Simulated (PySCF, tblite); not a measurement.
**C5H8BBr: geometry, infrared bands and NMR shifts**

Wanted: the infrared bands and NMR shifts of C5H8BBr (`C=C(C)/C=C/BBr`), by calculation.

Programs: tblite 0.8.0 and PySCF 2.14.0, with density-fitted response routines of our own. Each step states its level of theory. These are calculated values for one molecule in the gas phase, unless marked as measured. Atoms count from 0, in the outputs and in this text.

### 1 The molecule as given

15 atoms, charge 0, multiplicity 1; geometry from: force field or distance geometry start.

Bonds of the start (Å): C0–C1 1.33, C1–C2 1.50, C1–C3 1.46, C3–C4 1.34, C4–B5 1.57, B5–Br6 2.00, C0–H7 1.08, C0–H8 1.10, C2–H9 1.09, C2–H10 1.13, C2–H11 1.14, C3–H12 1.08, C4–H13 1.06, B5–H14 1.21.

### 2 Geometry optimisation with GFN2-xTB

The job: settings as JSON, then the geometry in Å.

```
{"job": {"kind": "relax", "xc": "GFN2-xTB", "basis": "xTB"}, "charge": 0, "multiplicity": 1}
C     -1.430700     0.932700    -1.299400
C     -0.909000     0.196700    -0.328700
C     -1.744100    -0.655900     0.573700
C      0.545900     0.277800    -0.199500
C      1.234800    -0.399000     0.728000
B      2.794400    -0.199100     0.717400
Br     3.884000    -0.761200    -0.862700
H     -0.823500     1.556000    -1.944200
H     -2.524700     0.917700    -1.446800
H     -1.293400    -0.908500     1.531300
H     -2.019800    -1.589100    -0.005700
H     -2.708000    -0.065000     0.718000
H      1.103200     0.911500    -0.867500
H      0.748100    -1.041500     1.419400
H      3.138100     0.834900     1.244800
```

The run is started by

```sh
> OMP_NUM_THREADS=1 python probes_run.py task.json out
```

One launch serves the whole session: the jobs run in the order shown.

Standard output:

```text
step      E/eV     max force
  0    -545.65175    1.795
  1    -545.87016    1.440
  2    -546.01790    1.163
  3    -546.08071    0.622
  4    -546.10668    0.504
  5    -546.12408    0.417
  6    -546.14352    0.443
  7    -546.15848    0.395
  8    -546.17125    0.419
  9    -546.18219    0.348
 10    -546.19397    0.331
 11    -546.20505    0.286
 12    -546.21356    0.224
 13    -546.21913    0.198
 14    -546.22406    0.224
 15    -546.23098    0.245
 16    -546.24034    0.305
 17    -546.25114    0.275
 18    -546.26296    0.255
 19    -546.27624    0.284
 20    -546.28974    0.388
 21    -546.30261    0.415
 22    -546.31396    0.286
 23    -546.32316    0.251
 24    -546.33235    0.295
 25    -546.33880    0.400
 26    -546.35306    0.399
 27    -546.36548    0.339
 28    -546.38964    0.415
 29    -546.39619    0.321
 30    -546.40680    0.257
 31    -546.42243    0.232
 32    -546.42808    0.210
 33    -546.43550    0.152
 34    -546.43830    0.152
 35    -546.44265    0.159
 36    -546.44777    0.221
 37    -546.45349    0.168
 38    -546.45801    0.144
 39    -546.46202    0.184
 40    -546.46645    0.202
 41    -546.47084    0.244
 42    -546.47568    0.192
 43    -546.48006    0.172
 44    -546.48412    0.189
 45    -546.49040    0.182
 46    -546.49687    0.188
 47    -546.50109    0.177
 48    -546.50381    0.157
 49    -546.50663    0.146
 50    -546.51020    0.135
 51    -546.51434    0.184
 52    -546.51761    0.118
 53    -546.51965    0.103
 54    -546.52127    0.089
 55    -546.52281    0.070
 56    -546.52415    0.080
 57    -546.52521    0.079
 58    -546.52629    0.074
 59    -546.52765    0.079
 60    -546.52921    0.087
 61    -546.53078    0.091
 62    -546.53234    0.084
 63    -546.53406    0.105
 64    -546.53588    0.094
 65    -546.53742    0.073
 66    -546.53856    0.091
 67    -546.53928    0.079
 68    -546.54028    0.113
 69    -546.54117    0.085
 70    -546.54309    0.089
 71    -546.54418    0.101
 72    -546.54778    0.158
 73    -546.55087    0.160
 74    -546.55459    0.110
 75    -546.55716    0.114
 76    -546.55954    0.111
 77    -546.56166    0.101
 78    -546.56287    0.177
 79    -546.56420    0.086
 80    -546.56527    0.077
 81    -546.56637    0.045
 82    -546.56687    0.054
 83    -546.56734    0.034
 84    -546.56754    0.035
 85    -546.56775    0.039
 86    -546.56793    0.036
 87    -546.56812    0.030
 88    -546.56834    0.032
 89    -546.56857    0.031
 90    -546.56878    0.031
 91    -546.56897    0.036
 92    -546.56919    0.038
 93    -546.56955    0.051
 94    -546.57004    0.049
 95    -546.57058    0.043
 96    -546.57100    0.043
 97    -546.57128    0.038
 98    -546.57150    0.036
 99    -546.57170    0.027
100    -546.57183    0.024
101    -546.57191    0.022
102    -546.57198    0.023
103    -546.57208    0.025
104    -546.57222    0.024
105    -546.57234    0.023
106    -546.57242    0.018
107    -546.57247    0.018
108    -546.57251    0.016
109    -546.57258    0.018
110    -546.57265    0.019
111    -546.57270    0.018
112    -546.57273    0.015
113    -546.57275    0.014
114    -546.57278    0.014
115    -546.57282    0.013
116    -546.57285    0.016
117    -546.57289    0.016
118    -546.57294    0.018
119    -546.57301    0.017
120    -546.57310    0.020
121    -546.57317    0.021
122    -546.57322    0.016
123    -546.57325    0.011
124    -546.57327    0.012
125    -546.57328    0.011
126    -546.57330    0.011
127    -546.57332    0.010
128    -546.57335    0.012
129    -546.57338    0.012
130    -546.57341    0.013
131    -546.57344    0.016
132    -546.57348    0.018
133    -546.57353    0.018
134    -546.57359    0.017
135    -546.57364    0.014
136    -546.57367    0.011
137    -546.57369    0.008
```

Relaxation path: (not every step is listed)

```csv
step,energy from step 0 (eV),largest force (eV/Å)
0,0.0000,1.7954
1,-0.2184,1.4400
2,-0.3662,1.1634
3,-0.4290,0.6218
4,-0.4549,0.5038
5,-0.4723,0.4165
6,-0.4918,0.4431
7,-0.5067,0.3946
8,-0.5195,0.4192
20,-0.6380,0.3877
32,-0.7763,0.2099
44,-0.8324,0.1887
56,-0.8724,0.0802
68,-0.8885,0.1127
80,-0.9135,0.0772
92,-0.9174,0.0380
104,-0.9205,0.0244
116,-0.9211,0.0163
128,-0.9216,0.0122
132,-0.9217,0.0182
133,-0.9218,0.0185
134,-0.9218,0.0171
135,-0.9219,0.0142
136,-0.9219,0.0114
137,-0.9219,0.0078
```

Close pairs (by a distance rule), those that changed most:

```csv
bond,before (Å),after (Å),change (Å)
B5–Br6,2.000,1.875,-0.125
C2–H11,1.140,1.087,-0.053
C2–H10,1.133,1.089,-0.043
C4–B5,1.572,1.530,-0.042
B5–H14,1.211,1.173,-0.037
C0–H8,1.104,1.077,-0.027
C4–H13,1.062,1.084,+0.022
C1–C3,1.463,1.448,-0.015
```

The end geometry stands in the next job.

### 3 Infrared spectrum with GFN2-xTB

The job: settings as JSON, then the geometry in Å.

```
{"job": {"kind": "ir", "xc": "GFN2-xTB", "basis": "xTB"}, "charge": 0, "multiplicity": 1}
C     -1.538039     0.854423    -1.422723
C     -0.935237     0.227304    -0.407493
C     -1.719846    -0.478273     0.657326
C      0.510734     0.227821    -0.331638
C      1.268623    -0.354604     0.622709
B      2.798190    -0.325312     0.658723
Br     3.777627     0.554423    -0.676540
H     -0.976142     1.362668    -2.188222
H     -2.610206     0.880600    -1.518821
H     -1.504263    -0.049735     1.635197
H     -1.456056    -1.534578     0.686466
H     -2.786017    -0.391010     0.466646
H      1.004192     0.759504    -1.138462
H      0.753779    -0.879285     1.419656
H      3.408248    -0.845957     1.515265
```

Standard output:

```text
mode    cm-1     km/mol
  1      48.9      2.57
  2      95.8      1.56
  3     133.1      1.20
  4     167.0      0.25
  5     196.3      0.63
  6     197.8      1.72
  7     403.0      4.52
  8     443.8      1.12
  9     455.8      3.91
 10     556.6     15.70
 11     629.4     13.36
 12     666.9      3.00
 13     698.1     68.34
 14     817.5     18.67
 15     887.5      3.77
 16     897.2     24.31
 17     955.4     10.87
 18     997.0     12.79
 19    1010.3     17.08
 20    1035.1      6.49
 21    1038.7      0.97
 22    1152.0    322.30
 23    1249.1     33.09
 24    1313.1     14.11
 25    1322.3      4.13
 26    1395.5      8.68
 27    1417.0      2.91
 28    1479.6      5.81
 29    1488.1      2.23
 30    1592.1    202.80
 31    1653.4      9.96
 32    2626.1    125.98
 33    3010.8     22.61
 34    3021.3      9.66
 35    3032.4     15.20
 36    3049.6     70.04
 37    3051.6     20.51
 38    3104.7      9.56
 39    3132.8     39.31
```

The strongest bands and the atoms that carry them (share of the mass-weighted mode):

```csv
cm⁻¹,km/mol,atoms
698,68.3,"H14 38 %, B5 23 %, H7 15 %, H8 15 %"
897,24.3,"H8 41 %, H7 32 %, C0 24 %"
1152,322.3,"B5 45 %, H14 32 %, C4 15 %"
1249,33.1,"H13 48 %, H12 27 %, C4 10 %"
1592,202.8,"C3 50 %, C4 41 %"
2626,126.0,H14 92 %
3050,70.0,"H13 77 %, H12 11 %"
3133,39.3,"H8 51 %, H7 39 %"
```

### 4 Shielding tensors: PBE0/pcSseg-1

The job, as its differences from that of step 3:

```diff
@@ -1,2 +1,2 @@
-{"job": {"kind": "ir", "xc": "GFN2-xTB", "basis": "xTB"}, "charge": 0, "multiplicity": 1}
+{"job": {"kind": "nmr", "xc": "PBE0", "basis": "pcSseg-1"}, "charge": 0, "multiplicity": 1}
 C     -1.538039     0.854423    -1.422723
```

With the program's defaults for keys left out, this is: GIAO PBE0/pcSseg-1 NMR shielding, non-relativistic, gas phase.

Standard output:

```text
coarse grid: 58192 points
cycle   1  E = -2793.4327135128  dE = -4.263e-01  |g| = 7.618e-01  |ddm| = 3.617e+00
cycle   2  E = -2793.4373381784  dE = -4.625e-03  |g| = 4.882e-01  |ddm| = 7.026e-01
cycle   3  E = -2793.4693518385  dE = -3.201e-02  |g| = 1.575e-01  |ddm| = 4.566e-01
cycle   4  E = -2793.4743688863  dE = -5.017e-03  |g| = 6.418e-02  |ddm| = 1.884e-01
cycle   5  E = -2793.4755339462  dE = -1.165e-03  |g| = 1.157e-02  |ddm| = 7.153e-02
cycle   6  E = -2793.4755761217  dE = -4.218e-05  |g| = 1.115e-03  |ddm| = 1.485e-02
cycle   7  E = -2793.4755763747  dE = -2.530e-07  |g| = 8.001e-04  |ddm| = 2.182e-03
final grid: 123304 points
cycle   8  E = -2793.4755889173  dE =  1.543e-07  |g| = 1.151e-03  |ddm| = 2.308e-03
cycle   9  E = -2793.4755884303  dE =  4.870e-07  |g| = 1.787e-03  |ddm| = 2.558e-03
cycle  10  E = -2793.4755892517  dE = -8.214e-07  |g| = 2.097e-04  |ddm| = 1.601e-03
cycle  11  E = -2793.4755892626  dE = -1.090e-08  |g| = 1.153e-05  |ddm| = 1.860e-04
cycle  12  E = -2793.4755892626  dE = -3.638e-11  |g| = 3.839e-06  |ddm| = 1.347e-05
converged SCF energy = -2793.4755892626

GIAO shielding tensors (ppm)
atom      isotropic    diamagn.    paramagn.     s11        s22        s33       span
  0 C       48.732     252.966    -204.235    -53.155     57.720    141.629    194.785
  1 C       35.368     260.557    -225.189    -77.154     20.557    162.701    239.854
  2 C      165.959     246.865     -80.906    156.615    156.762    184.500     27.885
  3 C       18.975     257.268    -238.293    -85.960      1.213    141.672    227.632
  4 C       51.330     255.760    -204.430    -52.584     30.720    175.854    228.439
  5 B       35.100     189.011    -153.910     -6.096      2.499    108.897    114.993
  6 Br    2222.524    3124.586    -902.062   1498.770   2208.396   2960.405   1461.635
  7 H       25.767      31.783      -6.016     23.085     24.547     29.670      6.585
  8 H       25.695      30.472      -4.777     22.951     24.548     29.588      6.637
  9 H       29.581      29.919      -0.338     25.556     28.374     34.812      9.256
 10 H       29.583      29.912      -0.329     25.568     28.364     34.819      9.251
 11 H       29.713      29.356       0.357     25.472     28.804     34.861      9.389
 12 H       23.644      34.513     -10.869     19.683     20.278     30.972     11.290
 13 H       24.813      33.627      -8.814     21.907     23.338     29.193      7.286
 14 H       24.606      27.506      -2.900     21.643     23.075     29.101      7.458
```

Run time: 34 s. Hardware: 1 thread of Arm Neoverse V1, shared host; peak memory 0.97 GiB.

The references, computed at this level on geometries of the same kind, shield at (ppm): 1H TMS 31.72, 13C TMS 186.9, 11B BF3·OEt2 100.1, 79Br HBr 2622. Their shielding less the atom's gives the shift. The references are single molecules in the gas phase. Atoms listed in one row are averaged.

```csv
atoms,environment,σ (ppm),δ (ppm),δ scaled to CDCl3
C3,alkene CH,19.0,167.9,162.0
C1,fully substituted alkene carbon,35.4,151.6,146.0
C0,terminal =CH2 carbon,48.7,138.2,133.0
C4,alkene CH,51.3,135.6,130.4
C2,allylic methyl carbon,166.0,21.0,18.5
H12,hydrogen on an alkene CH,23.64,8.07,7.72
H14,"hydrogen on a boron bonded to C, Br",24.61,7.11,–
H13,hydrogen on an alkene CH,24.81,6.90,6.61
H8,hydrogen on a terminal =CH2 carbon,25.70,6.02,5.78
H7,hydrogen on a terminal =CH2 carbon,25.77,5.95,5.71
"H9, H10, H11",hydrogen on an allylic methyl carbon,29.63,2.09,2.08
B5,"boron bonded to C, Br, H",35.1,65.0,–
Br6,bromine bonded to B,2223,400,–
```

The scaled column applies a straight-line fit of computed shieldings to shifts measured in CDCl3, with any fitted terms for Cl, Br or S neighbours (root-mean-square error 0.16 ppm for H, 1.9 ppm for C).

The run also stored atomic charges by several schemes (e):

```csv
atoms,Mulliken,IAO,Hirshfeld,ESP fit
C0,-0.03,-0.29,-0.08,-0.54
C1,-0.43,0.02,0.01,0.39
C2,-0.14,-0.43,-0.11,-0.55
C3,-0.02,-0.06,-0.01,-0.32
C4,-0.33,-0.30,-0.14,-0.03
B5,0.34,-0.01,0.11,0.07
Br6,-0.23,-0.01,-0.04,-0.11
```

Mayer bond orders: C0–C1 1.88, C1–C2 1.06, C1–C3 1.11, C3–C4 1.73, C4–B5 1.08, B5–Br6 1.12.

### 5 Results

| quantity | value |
| --- | --- |
| strongest single infrared mode (GFN2-xTB) | 1152 cm⁻¹, 322 km/mol |
| zero-point energy (GFN2-xTB) | 72.1 kcal/mol |
| 13C shifts against TMS (PBE0/pcSseg-1) | 167.9, 151.6, 138.2, 135.6, 21.0 ppm |
| 1H shifts against TMS (PBE0/pcSseg-1, means over atoms taken as alike) | 8.07, 7.11, 6.90, 6.02, 5.95, 2.09 ppm |
| 11B shifts against BF3·OEt2 (PBE0/pcSseg-1) | 65.0 ppm |
| 79Br shifts against HBr (PBE0/pcSseg-1) | 400 ppm |

In words: Relaxing lowered the energy by 0.922 eV in 137 steps; the close pair that moved most is B5–Br6, from 2.000 to 1.875 Å. All 39 modes are real, so the xTB geometry is a minimum. The strongest single mode, at 1152 cm⁻¹, moves mainly B5 and H14. Unscaled tight-binding wavenumbers are off by several per cent, some by more. Its intensities can rank the bands wrongly. At PBE0/pcSseg-1: The largest span, 1462 ppm, is at Br6, where the paramagnetic term is -902 ppm. Spin-orbit coupling is left out, which matters for shieldings and couplings at and beside the heavy atoms.
